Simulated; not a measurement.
# BFH₄O₂: search for a transition state

Is there a first-order saddle for this four-centre ligand exchange, which should form B1–H6, F2–H5 and break B1–F2, H5–H6, and which two structures does it connect?

Method: PBE0-D4, def2-SVP first, then def2-TZVP; program: unnamed code, Gaussian basis.

152 further runs of the same task are left out: 152 set aside as unsound or not needed.

**1. The system as given**

The guess: 8 atoms, charge 0, spin multiplicity 1.

Atoms are counted from 1 here; the program's logs count them from 0.

Bond lengths: B1–O3 1.334 Å, B1–O4 1.335 Å, O3–H7 0.955 Å, O4–H8 0.956 Å. Angles: O3–B1–O4 122.8°, B1–O3–H7 119.2°, B1–O4–H8 118.0°.

Geometry (Å):

```mol
BFH4O2
  3D, bonds by distance, orders not assigned

  8  4  0  0  0  0  0  0  0  0999 V2000
   -0.2154   -0.1709    0.1494 B   0  0
    0.3167    1.2597   -0.5637 F   0  0
   -1.1227   -0.7941   -0.6042 O   0  0
   -0.3535   -0.0181    1.4682 O   0  0
    1.1189    0.3509   -0.5450 H   0  0
    1.1999   -0.5748   -0.2335 H   0  0
   -1.0308   -0.7745   -1.5544 H   0  0
    0.0870    0.7217    1.8831 H   0  0
  1  3  8  0
  1  4  8  0
  3  7  8  0
  4  8  8  0
M  END
```

Distances that are to change: B1–H6 1.52 Å, F2–H5 1.21 Å, B1–F2 1.68 Å, H5–H6 0.98 Å.

**2. Constrained relaxation of the guess**

Input file hold/in.yaml:

```yaml
crystal:
  periodic: [false, false, false]
  atoms:
    - {symbol: B, position_ang: [-0.215400, -0.170900, 0.149400]}
    - {symbol: F, position_ang: [0.316700, 1.259700, -0.563700]}
    - {symbol: O, position_ang: [-1.122700, -0.794100, -0.604200]}
    - {symbol: O, position_ang: [-0.353500, -0.018100, 1.468200]}
    - {symbol: H, position_ang: [1.118900, 0.350900, -0.545000]}
    - {symbol: H, position_ang: [1.199900, -0.574800, -0.233500]}
    - {symbol: H, position_ang: [-1.030800, -0.774500, -1.554400]}
    - {symbol: H, position_ang: [0.087000, 0.721700, 1.883100]}
basis:
  gaussian: {orbitals: def2-SVP}
hamiltonian: {xc: pbe0, dispersion: d4}
relax: {f_tol: 0.08, max_steps: 120, escape_saddle: false, constraints: [{distance: [0, 5]}, {distance: [1, 4]}, {distance: [0, 1]}, {distance: [4, 5]}]}
```

The run is started by

```sh
> dft run in.yaml --threads 2 --pin off --events-out ev --progress --plain --max-ram 4352MiB
```

The runs that follow: Force constants to start from; Saddle search in the small basis; Saddle search in triple zeta; Checking the order of the point; Relaxing after a step of 0.30 Å one way along the mode; Relaxing after a step of 0.30 Å the other way along the mode.

Before running it: what results should come out? Wanted: imaginary mode; barrier from the start side; barrier from the end side; energy of the step; pairs that change; zero-point energy at the saddle.

**Answer**, as computed:

| quantity | value |
| --- | --- |
| imaginary mode | 1154i cm⁻¹ |
| barrier from the start side | 2.371 eV |
| barrier from the end side | 1.166 eV |
| energy of the step | +1.205 eV |
| pairs that change | B1–H6 formed, F2–H5 formed, B1–F2 broken, H5–H6 broken |
| zero-point energy at the saddle | 1.389 eV |

The point has a single imaginary mode (1154i cm⁻¹), as a transition state must. It joins the planned start and end. At PBE0-D4/def2-TZVP the electronic barrier is 2.371 eV, about 92 kT at 298 K, and the step runs 1.205 eV uphill. With so stiff a mode tunnelling counts: Wigner's rough correction is a factor of 2.3 at 298 K. A step off the saddle overshot and began above it in energy, so the link to its end is likely but not proven.

Time and hardware: 160 of the runs behind this (inputs of 2 to 8 atoms) took 0.1 to 79 s of wall time each (median 1.9 s), on 2 threads of Arm Neoverse V1. Of these: PBE0-D4/def2-SVP (5 runs, 8 atoms), 0.7 to 40 s each; PBE0-D4/def2-TZVPP (7 runs, 2 to 8 atoms), 0.1 to 2.5 s each; PBE0-D4/def2-TZVP relaxation (4 runs, 2 to 6 atoms), 0.15 to 9 s each; PBE0-D4/def2-TZVP vibrational analysis (7 runs, 2 to 8 atoms), 0.25 to 79 s each; PBE0-D4/def2-TZVP (2 runs, 8 atoms), 37 to 39 s each. This isn't a like-for-like benchmark. The hosts were shared, and the program was a development build.
